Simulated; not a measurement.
# Si216O defect cell: relaxing the atoms and phonons, part 2 of 3

The task, for Si216O defect cell: 2 runs in a chain (relaxing the atoms and phonons).

DFT PBE, scalar-relativistic, plane waves, PAW. Earlier steps stand in the parts before.

### Step 2. Relaxing the atoms: Si216O defect cell, no spin

input.yaml reads:

```yaml
crystal:
  lattice:
    - [16.293, 0.0, 0.0]
    - [0.0, 16.293, 0.0]
    - [0.0, 0.0, 16.293]
  atoms:
    - { symbol: O, position: [0.04166667, 0.04166667, 0.04166667] }
    - { symbol: Si, position: [0.98582581, 0.98582581, 0.98582581] }
    - { symbol: Si, position: [0.09750753, 0.09750753, 0.09750753] }
    - { symbol: Si, position: [0.0, 0.16666667, 0.16666667] }
    - { symbol: Si, position: [0.16666667, 0.0, 0.16666667] }
    - { symbol: Si, position: [0.16666667, 0.16666667, 0.0] }
    - { symbol: Si, position: [0.08333333, 0.91666667, 0.91666667] }
    - { symbol: Si, position: [0.91666667, 0.08333333, 0.91666667] }
    - { symbol: Si, position: [0.91666667, 0.91666667, 0.08333333] }
    - { symbol: Si, position: [0.0, 0.16666667, 0.83333333] }
    - { symbol: Si, position: [0.0, 0.83333333, 0.16666667] }
    - { symbol: Si, position: [0.16666667, 0.0, 0.83333333] }
    - { symbol: Si, position: [0.83333333, 0.0, 0.16666667] }
    - { symbol: Si, position: [0.16666667, 0.83333333, 0.0] }
    - { symbol: Si, position: [0.83333333, 0.16666667, 0.0] }
    - { symbol: Si, position: [0.08333333, 0.25, 0.91666667] }
    - { symbol: Si, position: [0.08333333, 0.91666667, 0.25] }
    - { symbol: Si, position: [0.25, 0.08333333, 0.91666667] }
    - { symbol: Si, position: [0.91666667, 0.08333333, 0.25] }
    - { symbol: Si, position: [0.25, 0.91666667, 0.08333333] }
    - { symbol: Si, position: [0.91666667, 0.25, 0.08333333] }
    - { symbol: Si, position: [0.0, 0.0, 0.33333333] }
    - { symbol: Si, position: [0.0, 0.33333333, 0.0] }
    - { symbol: Si, position: [0.33333333, 0.0, 0.0] }
    - { symbol: Si, position: [0.0, 0.83333333, 0.83333333] }
    - { symbol: Si, position: [0.83333333, 0.0, 0.83333333] }
    - { symbol: Si, position: [0.83333333, 0.83333333, 0.0] }
    - { symbol: Si, position: [0.08333333, 0.08333333, 0.75] }
    - { symbol: Si, position: [0.08333333, 0.75, 0.08333333] }
    - { symbol: Si, position: [0.75, 0.08333333, 0.08333333] }
    - { symbol: Si, position: [0.08333333, 0.25, 0.25] }
    - { symbol: Si, position: [0.25, 0.08333333, 0.25] }
    - { symbol: Si, position: [0.25, 0.25, 0.08333333] }
    - { symbol: Si, position: [0.33333333, 0.16666667, 0.16666667] }
    - { symbol: Si, position: [0.16666667, 0.33333333, 0.16666667] }
    - { symbol: Si, position: [0.16666667, 0.16666667, 0.33333333] }
    - { symbol: Si, position: [0.75, 0.91666667, 0.91666667] }
    - { symbol: Si, position: [0.91666667, 0.75, 0.91666667] }
    - { symbol: Si, position: [0.91666667, 0.91666667, 0.75] }
    - { symbol: Si, position: [0.0, 0.0, 0.66666667] }
    - { symbol: Si, position: [0.0, 0.66666667, 0.0] }
    - { symbol: Si, position: [0.66666667, 0.0, 0.0] }
    - { symbol: Si, position: [0.33333333, 0.16666667, 0.83333333] }
    - { symbol: Si, position: [0.33333333, 0.83333333, 0.16666667] }
    - { symbol: Si, position: [0.16666667, 0.33333333, 0.83333333] }
    - { symbol: Si, position: [0.83333333, 0.33333333, 0.16666667] }
    - { symbol: Si, position: [0.16666667, 0.83333333, 0.33333333] }
    - { symbol: Si, position: [0.83333333, 0.16666667, 0.33333333] }
    - { symbol: Si, position: [0.08333333, 0.08333333, 0.41666667] }
    - { symbol: Si, position: [0.08333333, 0.41666667, 0.08333333] }
    - { symbol: Si, position: [0.41666667, 0.08333333, 0.08333333] }
    - { symbol: Si, position: [0.75, 0.25, 0.91666667] }
    - { symbol: Si, position: [0.75, 0.91666667, 0.25] }
    - { symbol: Si, position: [0.25, 0.75, 0.91666667] }
    - { symbol: Si, position: [0.91666667, 0.75, 0.25] }
    - { symbol: Si, position: [0.25, 0.91666667, 0.75] }
    - { symbol: Si, position: [0.91666667, 0.25, 0.75] }
    - { symbol: Si, position: [0.0, 0.33333333, 0.33333333] }
    - { symbol: Si, position: [0.33333333, 0.0, 0.33333333] }
    - { symbol: Si, position: [0.33333333, 0.33333333, 0.0] }
    - { symbol: Si, position: [0.33333333, 0.83333333, 0.83333333] }
    - { symbol: Si, position: [0.66666667, 0.16666667, 0.16666667] }
    - { symbol: Si, position: [0.16666667, 0.66666667, 0.16666667] }
    - { symbol: Si, position: [0.83333333, 0.33333333, 0.83333333] }
    - { symbol: Si, position: [0.16666667, 0.16666667, 0.66666667] }
    - { symbol: Si, position: [0.83333333, 0.83333333, 0.33333333] }
    - { symbol: Si, position: [0.08333333, 0.75, 0.75] }
    - { symbol: Si, position: [0.75, 0.08333333, 0.75] }
    - { symbol: Si, position: [0.75, 0.75, 0.08333333] }
    - { symbol: Si, position: [0.41666667, 0.91666667, 0.91666667] }
    - { symbol: Si, position: [0.75, 0.25, 0.25] }
    - { symbol: Si, position: [0.25, 0.75, 0.25] }
    - { symbol: Si, position: [0.91666667, 0.41666667, 0.91666667] }
    - { symbol: Si, position: [0.25, 0.25, 0.75] }
    - { symbol: Si, position: [0.91666667, 0.91666667, 0.41666667] }
    - { symbol: Si, position: [0.66666667, 0.16666667, 0.83333333] }
    - { symbol: Si, position: [0.66666667, 0.83333333, 0.16666667] }
    - { symbol: Si, position: [0.16666667, 0.66666667, 0.83333333] }
    - { symbol: Si, position: [0.83333333, 0.66666667, 0.16666667] }
    - { symbol: Si, position: [0.16666667, 0.83333333, 0.66666667] }
    - { symbol: Si, position: [0.83333333, 0.16666667, 0.66666667] }
    - { symbol: Si, position: [0.41666667, 0.25, 0.91666667] }
    - { symbol: Si, position: [0.41666667, 0.91666667, 0.25] }
    - { symbol: Si, position: [0.25, 0.41666667, 0.91666667] }
    - { symbol: Si, position: [0.91666667, 0.41666667, 0.25] }
    - { symbol: Si, position: [0.25, 0.91666667, 0.41666667] }
    - { symbol: Si, position: [0.91666667, 0.25, 0.41666667] }
    - { symbol: Si, position: [0.0, 0.33333333, 0.66666667] }
    - { symbol: Si, position: [0.0, 0.66666667, 0.33333333] }
    - { symbol: Si, position: [0.33333333, 0.0, 0.66666667] }
    - { symbol: Si, position: [0.33333333, 0.66666667, 0.0] }
    - { symbol: Si, position: [0.66666667, 0.0, 0.33333333] }
    - { symbol: Si, position: [0.66666667, 0.33333333, 0.0] }
    - { symbol: Si, position: [0.0, 0.16666667, 0.5] }
    - { symbol: Si, position: [0.0, 0.5, 0.16666667] }
    - { symbol: Si, position: [0.66666667, 0.83333333, 0.83333333] }
    - { symbol: Si, position: [0.16666667, 0.0, 0.5] }
    - { symbol: Si, position: [0.5, 0.0, 0.16666667] }
    - { symbol: Si, position: [0.83333333, 0.66666667, 0.83333333] }
    - { symbol: Si, position: [0.16666667, 0.5, 0.0] }
    - { symbol: Si, position: [0.5, 0.16666667, 0.0] }
    - { symbol: Si, position: [0.83333333, 0.83333333, 0.66666667] }
    - { symbol: Si, position: [0.08333333, 0.41666667, 0.75] }
    - { symbol: Si, position: [0.08333333, 0.75, 0.41666667] }
    - { symbol: Si, position: [0.41666667, 0.08333333, 0.75] }
    - { symbol: Si, position: [0.41666667, 0.75, 0.08333333] }
    - { symbol: Si, position: [0.75, 0.08333333, 0.41666667] }
    - { symbol: Si, position: [0.75, 0.41666667, 0.08333333] }
    - { symbol: Si, position: [0.08333333, 0.58333333, 0.91666667] }
    - { symbol: Si, position: [0.08333333, 0.91666667, 0.58333333] }
    - { symbol: Si, position: [0.41666667, 0.25, 0.25] }
    - { symbol: Si, position: [0.25, 0.41666667, 0.25] }
    - { symbol: Si, position: [0.58333333, 0.08333333, 0.91666667] }
    - { symbol: Si, position: [0.91666667, 0.08333333, 0.58333333] }
    - { symbol: Si, position: [0.25, 0.25, 0.41666667] }
    - { symbol: Si, position: [0.58333333, 0.91666667, 0.08333333] }
    - { symbol: Si, position: [0.91666667, 0.58333333, 0.08333333] }
    - { symbol: Si, position: [0.33333333, 0.33333333, 0.33333333] }
    - { symbol: Si, position: [0.0, 0.5, 0.83333333] }
    - { symbol: Si, position: [0.0, 0.83333333, 0.5] }
    - { symbol: Si, position: [0.5, 0.0, 0.83333333] }
    - { symbol: Si, position: [0.83333333, 0.0, 0.5] }
    - { symbol: Si, position: [0.5, 0.83333333, 0.0] }
    - { symbol: Si, position: [0.83333333, 0.5, 0.0] }
    - { symbol: Si, position: [0.75, 0.75, 0.75] }
    - { symbol: Si, position: [0.08333333, 0.25, 0.58333333] }
    - { symbol: Si, position: [0.08333333, 0.58333333, 0.25] }
    - { symbol: Si, position: [0.25, 0.08333333, 0.58333333] }
    - { symbol: Si, position: [0.58333333, 0.08333333, 0.25] }
    - { symbol: Si, position: [0.25, 0.58333333, 0.08333333] }
    - { symbol: Si, position: [0.58333333, 0.25, 0.08333333] }
    - { symbol: Si, position: [0.0, 0.66666667, 0.66666667] }
    - { symbol: Si, position: [0.66666667, 0.0, 0.66666667] }
    - { symbol: Si, position: [0.66666667, 0.66666667, 0.0] }
    - { symbol: Si, position: [0.08333333, 0.41666667, 0.41666667] }
    - { symbol: Si, position: [0.41666667, 0.08333333, 0.41666667] }
    - { symbol: Si, position: [0.41666667, 0.41666667, 0.08333333] }
    - { symbol: Si, position: [0.33333333, 0.33333333, 0.66666667] }
    - { symbol: Si, position: [0.33333333, 0.66666667, 0.33333333] }
    - { symbol: Si, position: [0.66666667, 0.33333333, 0.33333333] }
    - { symbol: Si, position: [0.33333333, 0.16666667, 0.5] }
    - { symbol: Si, position: [0.33333333, 0.5, 0.16666667] }
    - { symbol: Si, position: [0.16666667, 0.33333333, 0.5] }
    - { symbol: Si, position: [0.5, 0.33333333, 0.16666667] }
    - { symbol: Si, position: [0.16666667, 0.5, 0.33333333] }
    - { symbol: Si, position: [0.5, 0.16666667, 0.33333333] }
    - { symbol: Si, position: [0.41666667, 0.75, 0.75] }
    - { symbol: Si, position: [0.75, 0.41666667, 0.75] }
    - { symbol: Si, position: [0.75, 0.75, 0.41666667] }
    - { symbol: Si, position: [0.75, 0.58333333, 0.91666667] }
    - { symbol: Si, position: [0.75, 0.91666667, 0.58333333] }
    - { symbol: Si, position: [0.58333333, 0.75, 0.91666667] }
    - { symbol: Si, position: [0.91666667, 0.75, 0.58333333] }
    - { symbol: Si, position: [0.58333333, 0.91666667, 0.75] }
    - { symbol: Si, position: [0.91666667, 0.58333333, 0.75] }
    - { symbol: Si, position: [0.33333333, 0.5, 0.83333333] }
    - { symbol: Si, position: [0.33333333, 0.83333333, 0.5] }
    - { symbol: Si, position: [0.5, 0.33333333, 0.83333333] }
    - { symbol: Si, position: [0.83333333, 0.33333333, 0.5] }
    - { symbol: Si, position: [0.5, 0.83333333, 0.33333333] }
    - { symbol: Si, position: [0.83333333, 0.5, 0.33333333] }
    - { symbol: Si, position: [0.75, 0.25, 0.58333333] }
    - { symbol: Si, position: [0.75, 0.58333333, 0.25] }
    - { symbol: Si, position: [0.25, 0.75, 0.58333333] }
    - { symbol: Si, position: [0.58333333, 0.75, 0.25] }
    - { symbol: Si, position: [0.25, 0.58333333, 0.75] }
    - { symbol: Si, position: [0.58333333, 0.25, 0.75] }
    - { symbol: Si, position: [0.33333333, 0.66666667, 0.66666667] }
    - { symbol: Si, position: [0.66666667, 0.33333333, 0.66666667] }
    - { symbol: Si, position: [0.66666667, 0.66666667, 0.33333333] }
    - { symbol: Si, position: [0.66666667, 0.16666667, 0.5] }
    - { symbol: Si, position: [0.66666667, 0.5, 0.16666667] }
    - { symbol: Si, position: [0.16666667, 0.66666667, 0.5] }
    - { symbol: Si, position: [0.5, 0.66666667, 0.16666667] }
    - { symbol: Si, position: [0.16666667, 0.5, 0.66666667] }
    - { symbol: Si, position: [0.5, 0.16666667, 0.66666667] }
    - { symbol: Si, position: [0.41666667, 0.41666667, 0.75] }
    - { symbol: Si, position: [0.41666667, 0.75, 0.41666667] }
    - { symbol: Si, position: [0.75, 0.41666667, 0.41666667] }
    - { symbol: Si, position: [0.41666667, 0.58333333, 0.91666667] }
    - { symbol: Si, position: [0.41666667, 0.91666667, 0.58333333] }
    - { symbol: Si, position: [0.58333333, 0.41666667, 0.91666667] }
    - { symbol: Si, position: [0.91666667, 0.41666667, 0.58333333] }
    - { symbol: Si, position: [0.58333333, 0.91666667, 0.41666667] }
    - { symbol: Si, position: [0.91666667, 0.58333333, 0.41666667] }
    - { symbol: Si, position: [0.66666667, 0.5, 0.83333333] }
    - { symbol: Si, position: [0.66666667, 0.83333333, 0.5] }
    - { symbol: Si, position: [0.5, 0.66666667, 0.83333333] }
    - { symbol: Si, position: [0.83333333, 0.66666667, 0.5] }
    - { symbol: Si, position: [0.5, 0.83333333, 0.66666667] }
    - { symbol: Si, position: [0.83333333, 0.5, 0.66666667] }
    - { symbol: Si, position: [0.41666667, 0.25, 0.58333333] }
    - { symbol: Si, position: [0.41666667, 0.58333333, 0.25] }
    - { symbol: Si, position: [0.25, 0.41666667, 0.58333333] }
    - { symbol: Si, position: [0.58333333, 0.41666667, 0.25] }
    - { symbol: Si, position: [0.25, 0.58333333, 0.41666667] }
    - { symbol: Si, position: [0.58333333, 0.25, 0.41666667] }
    - { symbol: Si, position: [0.66666667, 0.66666667, 0.66666667] }
    - { symbol: Si, position: [0.0, 0.5, 0.5] }
    - { symbol: Si, position: [0.5, 0.0, 0.5] }
    - { symbol: Si, position: [0.5, 0.5, 0.0] }
    - { symbol: Si, position: [0.41666667, 0.41666667, 0.41666667] }
    - { symbol: Si, position: [0.08333333, 0.58333333, 0.58333333] }
    - { symbol: Si, position: [0.58333333, 0.08333333, 0.58333333] }
    - { symbol: Si, position: [0.58333333, 0.58333333, 0.08333333] }
    - { symbol: Si, position: [0.33333333, 0.5, 0.5] }
    - { symbol: Si, position: [0.5, 0.33333333, 0.5] }
    - { symbol: Si, position: [0.5, 0.5, 0.33333333] }
    - { symbol: Si, position: [0.75, 0.58333333, 0.58333333] }
    - { symbol: Si, position: [0.58333333, 0.75, 0.58333333] }
    - { symbol: Si, position: [0.58333333, 0.58333333, 0.75] }
    - { symbol: Si, position: [0.66666667, 0.5, 0.5] }
    - { symbol: Si, position: [0.5, 0.66666667, 0.5] }
    - { symbol: Si, position: [0.5, 0.5, 0.66666667] }
    - { symbol: Si, position: [0.41666667, 0.58333333, 0.58333333] }
    - { symbol: Si, position: [0.58333333, 0.41666667, 0.58333333] }
    - { symbol: Si, position: [0.58333333, 0.58333333, 0.41666667] }
scf:
  occupations: { method: fixed }
output:
  forces: true
  stress: false
  eigenvalues: true
kpoints:
  mp_grid: { grid: [1, 1, 1] }
hamiltonian:
  xc: pbe
relax:
  f_tol: 0.003
  max_steps: 100
```

Launch:

```console
$ dft run input.yaml --threads 8 --pin off --max-ram 24576MiB --backend cpu --events-out ev --progress --plain --runs-dir out
```

Standard output, shortened:

```text
Warning: RAYON_NUM_THREADS=8 ignored (pool sized by the plan → 8); use --threads N
[...]
Pseudopotentials: kind: paw
Pseudopotential: O, paw, valence charge 6, recommended cutoff 420 eV (normal), O.paw
Pseudopotential: Si, paw, valence charge 4, recommended cutoff 420 eV (normal), Si.paw
Functional definition: PBE
[...]
Crystal: 217 atoms, lattice volume = 4325.170 Å³
[...]
    - { symbol: Si, position: [0.6666780956434047, 0.49984476282926493, 0.49984476282926493] }
    - { symbol: Si, position: [0.49984476282926493, 0.6666780956434047, 0.49984476282926493] }
    - { symbol: Si, position: [0.49984476282926493, 0.49984476282926493, 0.6666780956434047] }
    - { symbol: Si, position: [0.41665523768992846, 0.5834885705040683, 0.5834885705040683] }
    - { symbol: Si, position: [0.5834885705040683, 0.41665523768992846, 0.5834885705040683] }
    - { symbol: Si, position: [0.5834885705040683, 0.5834885705040683, 0.41665523768992846] }
```

It took 1.9 min on 8 threads of AMD EPYC 9R45 (Zen 5), shared host; peak memory 6.7 GiB.

The steps of the relaxation:

```csv
step,E - E(step 1) (eV/cell),largest force component (eV/Å)
1,0.0000,0.9336
2,-0.6416,0.4651
3,-0.6839,0.2129
4,-0.6887,0.0131
5,-0.6887,0.0129
6,-0.6888,0.0063
7,-0.6888,0.0003
```

Step 1 is the start.

(Continued in part 3 of 3.)
